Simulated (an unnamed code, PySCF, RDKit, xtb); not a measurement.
# [C2H8AlO2]+: from the formula to a structure, part 2 of 2

Only the formula [C2H8AlO2]+ is given (charge +1). Aim: find the structure of lowest free energy at 298.15 K, then its properties.

xtb, the unnamed code and PySCF; isolated molecules. The steps go on from the part before.

### Step 11. c265c at CCSD(T)/def2-SVP

File input.yaml:

```yaml
crystal:
  periodic: [false, false, false]
  atoms:
    - symbol: C
      position_ang: [1.879875, -0.861557, -1.816174]
    - symbol: C
      position_ang: [-0.314103, -1.171015, 1.312111]
    - symbol: Al
      position_ang: [-0.911392, -1.027060, -0.514614]
    - symbol: O
      position_ang: [0.403749, -0.888280, -1.839065]
    - symbol: O
      position_ang: [-2.222530, -0.960871, -1.562445]
    - symbol: H
      position_ang: [2.211504, 0.087699, -2.236777]
    - symbol: H
      position_ang: [2.169890, -0.944955, -0.770337]
    - symbol: H
      position_ang: [2.246390, -1.712597, -2.390080]
    - symbol: H
      position_ang: [0.041067, -0.817923, -2.744336]
    - symbol: H
      position_ang: [0.324919, -2.049271, 1.459384]
    - symbol: H
      position_ang: [0.248342, -0.282687, 1.622042]
    - symbol: H
      position_ang: [-1.177188, -1.269715, 1.979498]
    - symbol: H
      position_ang: [-3.173703, -0.992177, -1.403995]
basis:
  gaussian:
    orbitals: def2-SVP
total_charge: 1
correlation:
  method: ccsd_t
  frozen_orbitals: {Al: 5, C: 1, O: 1, H: 0}
```

Run with:

```
dft run input.yaml --threads 2 --pin off --max-ram 4350MiB --events-out events.jsonl --progress --plain --runs-dir runs
```

Standard output, cut to the lines that bear on the results:

```text
Warning: RAYON_NUM_THREADS=2 ignored (pool sized by the plan → 2); use --threads N
Functional definition: HF
  name "HF"
[...]
1125 factors; integrals over basis functions are off by at most 1.3e-3 eV
[...]
mean field -12834.47549418 eV, -471.6582748913 hartree, gradient 2.6e-6 eV, S^2 0.000000; 0 other end points of the search recorded, 0 dependent functions left out
9 core orbitals not correlated: weight in the atoms' cores, before any rotation towards them, 1.000 or more for the frozen orbitals, at most 0.000 for the correlated occupied ones
reference -12834.47549418 eV, -471.6582748913 hartree; 15, 15 occupied and 90, 90 virtual orbitals, 1125 factors
second order -19.59167895 eV of doubles, -0.00000000 eV of singles
cycle   1  -20.31492138 eV  change   -7.2e-1 eV  update   9.5e-2
[...]
cycle   9  -20.90658659 eV  change   -6.2e-6 eV  update   1.5e-5
perturbative correction -0.47857157 eV, -0.0175871807 hartree
Total energy: -12855.86065234 eV, -472.4441649583 hartree
```

It took 12 s on 2 threads of Arm Neoverse V1, shared host; peak memory 0.58 GiB.

### Step 12. The ranking

Energies in kcal/mol from c652a; G adds the thermal terms to the CCSD(T)/def2-SVP + MP2/def2-TZVPP - MP2/def2-SVP energy. The columns left of the relaxed level are at the tight-binding geometries.

| label | SMILES | spin | GFN2-xTB | HF/STO-3G | r2SCAN-D4/def2-SVP | B3LYP/6-31G* | HF/def2-SVP | MP2/def2-SVP | CCSD(T)/def2-SVP + MP2/def2-TZVPP - MP2/def2-SVP | G | share at equilibrium | T1 |
| --- | --- | --- | --- | --- | --- | --- | --- | --- | --- | --- | --- | --- |
| c652a | C[CH2][Al]([OH])[OH2+] | singlet | 0.0 | 0.0 | 0.0 | 0.0 | 0.0 | 0.0 | 0.0 | 0.0 | 77.8 % | 0.011 |
| c652c | C[CH2][Al]([OH])[OH2+] | singlet | -1.2 | 0.1 | -0.2 | -0.2 | -0.4 | -0.3 | -0.4 | 0.8 | 21.7 % | 0.011 |
| c265b | C[OH+][Al]([CH3])[OH] | singlet | -1.3 | -6.6 | 2.1 | -2.3 | -1.1 | 3.7 | 1.9 | 3.3 | 0.3 % | 0.012 |
| c265c | C[OH+][Al]([CH3])[OH] | singlet | -2.2 | -6.9 | 2.2 | -2.2 | -1.0 | 3.9 | 2.2 | 3.4 | 0.2 % | 0.011 |

Lowest found: c652a, `C[CH2][Al]([OH])[OH2+]`, a singlet of point group C1. Bond lengths: C1–C2 1.550 Å, C2–Al3 1.941 Å, Al3–O4 1.680 Å, Al3–O5 1.906 Å, C1–H6 1.095 Å, C1–H7 1.095 Å, C1–H8 1.095 Å, C2–H9 1.098 Å, C2–H10 1.098 Å, O4–H11 0.965 Å, O5–H12 0.979 Å, O5–H13 0.975 Å. Some angles: C1–C2–Al3 114.2°, C2–Al3–O4 149.2°, C2–Al3–O5 116.7°, O4–Al3–O5 94.0°, C1–C2–H9 110.7°, C1–C2–H10 110.3°, Al3–C2–H9 108.7°, Al3–C2–H10 106.6°, C2–C1–H6 109.6°, C2–C1–H7 112.1°.

```xyz
13

C     0.9505   -1.2481   -1.0122
C     0.1338   -0.7456   -2.2296
Al   -0.6559    1.0111   -1.9880
O    -0.5351    2.6799   -2.1376
O    -2.3540    1.0762   -1.1257
H     1.3772   -2.2307   -1.2375
H     1.7829   -0.5795   -0.7704
H     0.3338   -1.3597   -0.1141
H    -0.6622   -1.4582   -2.4832
H     0.7748   -0.6824   -3.1188
H     0.1473    3.2432   -2.5226
H    -2.7551    1.9546   -0.9659
H    -2.9365    0.3652   -0.8008
```

### Step 13. Density, orbitals and dipole (PBE0/def2-SVPD)

File input.yaml:

```yaml
crystal:
  periodic: [false, false, false]
  atoms:
    - {symbol: C, position_ang: [0.950537, -1.248068, -1.012234]}
    - {symbol: C, position_ang: [0.133840, -0.745595, -2.229647]}
    - {symbol: Al, position_ang: [-0.655906, 1.011071, -1.988042]}
    - {symbol: O, position_ang: [-0.535117, 2.679904, -2.137597]}
    - {symbol: O, position_ang: [-2.353986, 1.076208, -1.125688]}
    - {symbol: H, position_ang: [1.377241, -2.230741, -1.237480]}
    - {symbol: H, position_ang: [1.782938, -0.579470, -0.770420]}
    - {symbol: H, position_ang: [0.333796, -1.359738, -0.114056]}
    - {symbol: H, position_ang: [-0.662166, -1.458174, -2.483179]}
    - {symbol: H, position_ang: [0.774767, -0.682400, -3.118838]}
    - {symbol: H, position_ang: [0.147322, 3.243246, -2.522563]}
    - {symbol: H, position_ang: [-2.755070, 1.954611, -0.965870]}
    - {symbol: H, position_ang: [-2.936456, 0.365246, -0.800778]}
basis:
  gaussian:
    orbitals: def2-SVPD
total_charge: 1
hamiltonian:
  xc: pbe0
output: {forces: true, orbitals: {seedname: orbitals}}
```

Run with:

```
dft run input.yaml --threads 2 --pin off --max-ram 4350MiB --events-out events.jsonl --progress --plain --runs-dir runs
```

Standard output, cut to the lines that bear on the results:

```text
Warning: RAYON_NUM_THREADS=2 ignored (pool sized by the plan → 2); use --threads N
Functional definition: PBE0
  name "PBE0"
[...]
1465 factors; their error is unknown
[...]
mean field -12875.00490303 eV, -473.1477031944 hartree, gradient 4.8e-5 eV, S^2 0.000000; 0 other end points of the search recorded, 0 dependent functions left out
[...]
reference -12875.00494573 eV, -473.1477047638 hartree; 24, 24 occupied and 150, 150 virtual orbitals, 1465 factors
[...]
Atom 8 at    -0.662166    -1.458174    -2.483179 Å, force    -0.117632    -0.094010    -0.038774 eV/Å
Atom 9 at     0.774767    -0.682400    -3.118838 Å, force     0.085956     0.006025    -0.131859 eV/Å
Atom 10 at     0.147322     3.243246    -2.522563 Å, force    -0.296816    -0.144778     0.162114 eV/Å
Atom 11 at    -2.755070     1.954611    -0.965870 Å, force     0.147209    -0.335858    -0.061667 eV/Å
Atom 12 at    -2.936456     0.365246    -0.800778 Å, force     0.236377     0.295920    -0.130806 eV/Å
Dipole moment:    -0.745889     0.113004     0.142959 e Å
```

Wall time 6 s (2 threads of Arm Neoverse V1, shared host).

### Step 14. Frequencies after a tight-binding relaxation (GFN2-xTB)

File start.xyz:

```xyz
13
c652a
C      0.950537    -1.248068    -1.012234
C      0.133840    -0.745595    -2.229647
Al    -0.655906     1.011071    -1.988042
O     -0.535117     2.679904    -2.137597
O     -2.353986     1.076208    -1.125688
H      1.377241    -2.230741    -1.237480
H      1.782938    -0.579470    -0.770420
H      0.333796    -1.359738    -0.114056
H     -0.662166    -1.458174    -2.483179
H      0.774767    -0.682400    -3.118838
H      0.147322     3.243246    -2.522563
H     -2.755070     1.954611    -0.965870
H     -2.936456     0.365246    -0.800778
```

Run with:

```
xtb start.xyz --gfn 2 --ohess tight --chrg 1
```

Standard output, cut to the lines that bear on the results:

```text
[...]
         ::                     SUMMARY                     ::
         :::::::::::::::::::::::::::::::::::::::::::::::::::::
         :: total energy             -17.226719877229 Eh    ::
         :: gradient norm              0.000174245680 Eh/a0 ::
         :: HOMO-LUMO gap              3.667963611434 eV    ::
         ::.................................................::
         :: SCC energy               -17.405912204916 Eh    ::
         :: -> isotropic ES            0.141049196934 Eh    ::
         :: -> anisotropic ES         -0.004708996884 Eh    ::
         :: -> anisotropic XC         -0.001015182413 Eh    ::
         :: -> dispersion             -0.004797426514 Eh    ::
         :: repulsion energy           0.179192327687 Eh    ::
         :: add. restraining           0.000000000000 Eh    ::
         :: total charge               1.000000000000 e     ::
         :::::::::::::::::::::::::::::::::::::::::::::::::::::
[...]
          | TOTAL ENERGY              -17.226719877225 Eh   |
          | TOTAL ENTHALPY            -17.117556017495 Eh   |
          | TOTAL FREE ENERGY         -17.160494008174 Eh   |
          | GRADIENT NORM               0.000174238773 Eh/α |
[...]
```

### Step 15. Electronic excitations (TD-PBE0/def2-SVPD)

An in-house driver calls PySCF's response routines at TD-PBE0/def2-SVPD; it has no typed input.

Standard output:

```text
coarse grid: 10928 points
cycle   1  E = -472.9258068320  dE =  4.836e-01  |g| = 8.548e-01  |ddm| = 4.377e+00
cycle   2  E = -472.6655569087  dE =  2.602e-01  |g| = 1.413e+00  |ddm| = 3.021e+00
cycle   3  E = -473.0666810636  dE = -4.011e-01  |g| = 1.733e-01  |ddm| = 1.981e+00
cycle   4  E = -473.0724113073  dE = -5.730e-03  |g| = 6.385e-02  |ddm| = 2.921e-01
cycle   5  E = -473.0732843466  dE = -8.730e-04  |g| = 6.314e-03  |ddm| = 6.995e-02
cycle   6  E = -473.0732921670  dE = -7.820e-06  |g| = 2.294e-03  |ddm| = 1.356e-02
final grid: 99704 points
cycle   7  E = -473.1477530765  dE = -2.407e-05  |g| = 7.690e-03  |ddm| = 5.002e-02
cycle   8  E = -473.1477335233  dE =  1.955e-05  |g| = 1.239e-02  |ddm| = 2.434e-02
cycle   9  E = -473.1477660729  dE = -3.255e-05  |g| = 7.648e-04  |ddm| = 1.517e-02
cycle  10  E = -473.1477661967  dE = -1.238e-07  |g| = 2.030e-04  |ddm| = 1.175e-03
cycle  11  E = -473.1477662067  dE = -9.968e-09  |g| = 4.752e-05  |ddm| = 3.140e-04
cycle  12  E = -473.1477662072  dE = -5.393e-10  |g| = 1.509e-05  |ddm| = 9.200e-05
converged SCF energy = -473.1477662072

Static polarisability (au): isotropic 54.468, principal 47.248 50.379 65.778

Singlet excitations
state   eV       nm        f      main configurations
  1   6.3160    196.3   0.14328   H->L 0.98
  2   6.5633    188.9   0.04217   H->L+1 0.96
  3   7.2488    171.0   0.03419   H-2->L 0.88
  4   7.3080    169.7   0.02167   H-1->L 0.57, H->L+2 0.34
  5   7.3837    167.9   0.02424   H->L+2 0.57, H-1->L 0.34
  6   7.7657    159.7   0.00316   H-1->L+1 0.54, H-3->L 0.33
  7   7.7853    159.3   0.01825   H-3->L 0.45, H-1->L+1 0.43
  8   8.0834    153.4   0.09279   H-2->L+1 0.75, H-3->L 0.11

Triplet excitations (Tamm-Dancoff, eV): 5.5095 5.9105 6.8565
```

The roots found:

| excited state | energy (eV) | strength |
| --- | --- | --- |
| 1 | 6.316 | 0.1433 |
| 2 | 6.563 | 0.0422 |
| 3 | 7.249 | 0.0342 |
| 4 | 7.308 | 0.0217 |
| 5 | 7.384 | 0.0242 |
| 6 | 7.766 | 0.0032 |
| 7 | 7.785 | 0.0182 |
| 8 | 8.083 | 0.0928 |

### Step 16. NMR shieldings (GIAO PBE0/pcSseg-1)

An in-house driver calls PySCF's response routines at GIAO PBE0/pcSseg-1; it has no typed input.

Standard output:

```text
coarse grid: 10928 points
cycle   1  E = -473.1361066328  dE =  5.323e-01  |g| = 9.076e-01  |ddm| = 3.045e+00
cycle   2  E = -472.8697893662  dE =  2.663e-01  |g| = 1.472e+00  |ddm| = 1.432e+00
cycle   3  E = -473.2845371182  dE = -4.147e-01  |g| = 1.895e-01  |ddm| = 9.831e-01
cycle   4  E = -473.2911486478  dE = -6.612e-03  |g| = 6.515e-02  |ddm| = 1.524e-01
cycle   5  E = -473.2919845281  dE = -8.359e-04  |g| = 6.605e-03  |ddm| = 3.852e-02
cycle   6  E = -473.2919921032  dE = -7.575e-06  |g| = 2.156e-03  |ddm| = 5.254e-03
final grid: 99704 points
cycle   7  E = -473.3386242803  dE = -1.928e-05  |g| = 9.002e-03  |ddm| = 1.473e-02
cycle   8  E = -473.3385998048  dE =  2.448e-05  |g| = 1.433e-02  |ddm| = 1.446e-02
cycle   9  E = -473.3386408000  dE = -4.100e-05  |g| = 8.321e-04  |ddm| = 8.869e-03
cycle  10  E = -473.3386409314  dE = -1.314e-07  |g| = 2.280e-04  |ddm| = 6.479e-04
cycle  11  E = -473.3386409434  dE = -1.194e-08  |g| = 5.191e-05  |ddm| = 2.161e-04
cycle  12  E = -473.3386409438  dE = -4.952e-10  |g| = 1.544e-05  |ddm| = 5.102e-05
converged SCF energy = -473.3386409438

GIAO shielding tensors (ppm)
atom      isotropic    diamagn.    paramagn.     s11        s22        s33       span
  0 C      177.211     249.264     -72.053    169.284    173.891    188.459     19.175
  1 C      184.228     250.981     -66.753    174.722    184.123    193.839     19.117
  2 Al     440.345     794.621    -354.276    311.631    356.525    652.878    341.247
  3 O      282.176     388.677    -106.500    211.490    284.493    350.547    139.058
  4 O      296.780     390.118     -93.338    255.557    314.952    319.831     64.274
  5 H       29.358      28.414       0.943     24.119     26.585     37.368     13.248
  6 H       29.992      31.317      -1.325     25.212     28.156     36.607     11.395
  7 H       30.231      32.693      -2.461     25.232     28.797     36.665     11.433
  8 H       30.262      28.504       1.758     25.517     28.216     37.051     11.534
  9 H       30.092      26.827       3.265     25.048     27.962     37.266     12.218
 10 H       27.395      29.427      -2.032     19.877     20.548     41.760     21.883
 11 H       25.826      26.101      -0.274     16.922     21.202     39.356     22.435
 12 H       26.297      28.145      -1.848     17.879     20.720     40.292     22.413
```

Isotropic shieldings, averaged over atoms that the bond graph makes equivalent (absolute, not shifts):

| atoms | shielding (ppm) |
| --- | --- |
| C1 | 177.2 |
| C2 | 184.2 |
| Al3 | 440.3 |
| O4 | 282.2 |
| O5 | 296.8 |
| H6, H7, H8 | 29.86 |
| H9, H10 | 30.18 |
| H11 | 27.40 |
| H12, H13 | 26.06 |

### Step 17. One electron fewer at the same geometry (PBE0/def2-SVPD)

input.yaml: that of step 13 with these lines changed.

```diff
@@ -17,7 +17,5 @@
 basis:
-  gaussian:
-    orbitals: def2-SVPD
-total_charge: 1
-hamiltonian:
-  xc: pbe0
-output: {forces: true, orbitals: {seedname: orbitals}}
+  gaussian: {orbitals: def2-SVPD}
+total_charge: 2
+magnetization: {spin_polarized: true, initial_magnetization: 1}
+hamiltonian: {xc: pbe0}
```

Run with:

```
dft run input.yaml --threads 2 --pin off --max-ram 4350MiB --events-out events.jsonl --progress --plain --runs-dir runs
```

Standard output, cut to the lines that bear on the results:

```text
Warning: RAYON_NUM_THREADS=2 ignored (pool sized by the plan → 2); use --threads N
Functional definition: PBE0
  name "PBE0"
[...]
1465 factors; their error is unknown
[...]
mean field -12860.03306927 eV, -472.5974984521 hartree, gradient 2.6e-5 eV, S^2 0.757089; 4 other end points of the search recorded, 0 dependent functions left out
reference -12860.03311493 eV, -472.5975001302 hartree; 24, 23 occupied and 150, 151 virtual orbitals, 1465 factors
Total energy: -12860.03311493 eV, -472.5975001302 hartree
```

Run time: 13 s. Hardware: 2 threads of Arm Neoverse V1, shared host; peak memory 0.55 GiB.

Difference from the parent: 14.97 eV.

### Step 18. One electron more at the same geometry (PBE0/def2-SVPD)

input.yaml: that of step 17 with these lines changed.

```diff
@@ -17,5 +17,10 @@
 basis:
-  gaussian: {orbitals: def2-SVPD}
-total_charge: 2
-magnetization: {spin_polarized: true, initial_magnetization: 1}
-hamiltonian: {xc: pbe0}
+  gaussian:
+    orbitals: def2-SVPD
+magnetization:
+  spin_polarized: true
+  initial_magnetization: 1
+hamiltonian:
+  xc: {name: PBE0}
+scf:
+  lower_state_search: "off"
```

Run with:

```
dft run input.yaml --threads 2 --pin off --max-ram 4350MiB --events-out events.jsonl --progress --plain --runs-dir runs
```

Standard output, cut to the lines that bear on the results:

```text
Warning: RAYON_NUM_THREADS=2 ignored (pool sized by the plan → 2); use --threads N
Functional definition: PBE0
  name "PBE0"
[...]
1465 factors; their error is unknown
[...]
mean field -12879.11906835 eV, -473.2988959814 hartree, gradient 2.6e-6 eV, S^2 0.751532; 0 other end points of the search recorded, 0 dependent functions left out
reference -12879.11912406 eV, -473.2988980287 hartree; 25, 24 occupied and 149, 150 virtual orbitals, 1465 factors
Total energy: -12879.11912406 eV, -473.2988980287 hartree
Checks for a lower state left out: stability, starts, cluster_reference, orbital_swaps, neighbouring_geometries, increment
```

It took 6.9 s on 2 threads of Arm Neoverse V1, shared host.

Parent less the species with the added electron: 4.11 eV.

### Step 19. The triplet at the same geometry (PBE0/def2-SVPD)

File input.yaml:

```yaml
basis:
  gaussian: {orbitals: def2-SVPD}
crystal:
  periodic: [false, false, false]
  atoms:
    - symbol: C
      position_ang: [0.950537, -1.248068, -1.012234]
    - symbol: C
      position_ang: [0.133840, -0.745595, -2.229647]
    - symbol: Al
      position_ang: [-0.655906, 1.011071, -1.988042]
    - symbol: O
      position_ang: [-0.535117, 2.679904, -2.137597]
    - symbol: O
      position_ang: [-2.353986, 1.076208, -1.125688]
    - symbol: H
      position_ang: [1.377241, -2.230741, -1.237480]
    - symbol: H
      position_ang: [1.782938, -0.579470, -0.770420]
    - symbol: H
      position_ang: [0.333796, -1.359738, -0.114056]
    - symbol: H
      position_ang: [-0.662166, -1.458174, -2.483179]
    - symbol: H
      position_ang: [0.774767, -0.682400, -3.118838]
    - symbol: H
      position_ang: [0.147322, 3.243246, -2.522563]
    - symbol: H
      position_ang: [-2.755070, 1.954611, -0.965870]
    - symbol: H
      position_ang: [-2.936456, 0.365246, -0.800778]
total_charge: 1
magnetization: {spin_polarized: true, initial_magnetization: 2}
hamiltonian: {xc: pbe0}
```

Run with:

```
dft run input.yaml --threads 2 --pin off --max-ram 4350MiB --events-out events.jsonl --progress --plain --runs-dir runs
```

Standard output, cut to the lines that bear on the results:

```text
Warning: RAYON_NUM_THREADS=2 ignored (pool sized by the plan → 2); use --threads N
Functional definition: PBE0
  name "PBE0"
[...]
1465 factors; their error is unknown
[...]
mean field -12869.31412561 eV, -472.9385709818 hartree, gradient 2.2e-5 eV, S^2 2.005922; 4 other end points of the search recorded, 0 dependent functions left out
reference -12869.31418169 eV, -472.9385730428 hartree; 25, 23 occupied and 149, 151 virtual orbitals, 1465 factors
Total energy: -12869.31418169 eV, -472.9385730428 hartree
```

Wall time 15 s (2 threads of Arm Neoverse V1, shared host); peak memory 0.55 GiB.

It lies 5.69 eV above the singlet.

### Step 20. Outcome

This closing draws on all 2 parts.

```
                                               quantity                                                                     value
                                 lowest structure found                                       C[CH2][Al]([OH])[OH2+], singlet, C1
                                          next finalist                 C[CH2][Al]([OH])[OH2+], singlet, 0.8 kcal/mol higher in G
              share at equilibrium, among the finalists                                                                    77.8 %
                                                 funnel  92 starts, 67 minima at GFN2-xTB, 14 screening runs, 6 relaxed, 4 ranked
harmonic wavenumbers, lowest and highest (B3LYP/6-31G*)                                                           5 and 3858 cm⁻¹
                    rotational constants, same geometry                                             0.1918, 0.07249, 0.05884 cm⁻¹
                           HOMO energy (PBE0/def2-SVPD)                                                                 -12.80 eV
                           LUMO energy (PBE0/def2-SVPD)                                                                  -5.56 eV
                         HOMO–LUMO gap (PBE0/def2-SVPD)                                                                   7.24 eV
                  lowest excitation (TD-PBE0/def2-SVPD)                                                       6.32 eV (f = 0.143)
    lowest triplet excitation, same level, Tamm-Dancoff                                                                   5.51 eV
                             vertical ionisation energy                                                                  14.97 eV
         vertical recombination energy (electron added)                                                                   4.11 eV
                          vertical triplet less singlet                                                                  +5.69 eV
```

What this shows: The search ends on `C[CH2][Al]([OH])[OH2+]`. The next finalist is drawn with the same bonds. At 0.8 kcal/mol the two aren't resolved. With modes this soft, harmonic terms can't settle so small a difference. r2SCAN-D4/def2-SVP and MP2/def2-SVP already put its bonding pattern lowest among the structures in one piece; GFN2-xTB favours the singlet CC[OH+][AlH][OH] (c932c, not a finalist); HF/STO-3G favours the singlet C[O][Al]([CH3])[OH2+] (c065a, not a finalist); B3LYP/6-31G* and HF/def2-SVP favour the singlet C[OH+][Al]([CH3])[OH]. One minimum inside the window was never screened. Lowest found is not proven lowest: the search is finite, and each finalist counts with one conformer. Patterns outside the rules of the enumeration were met only by chance.
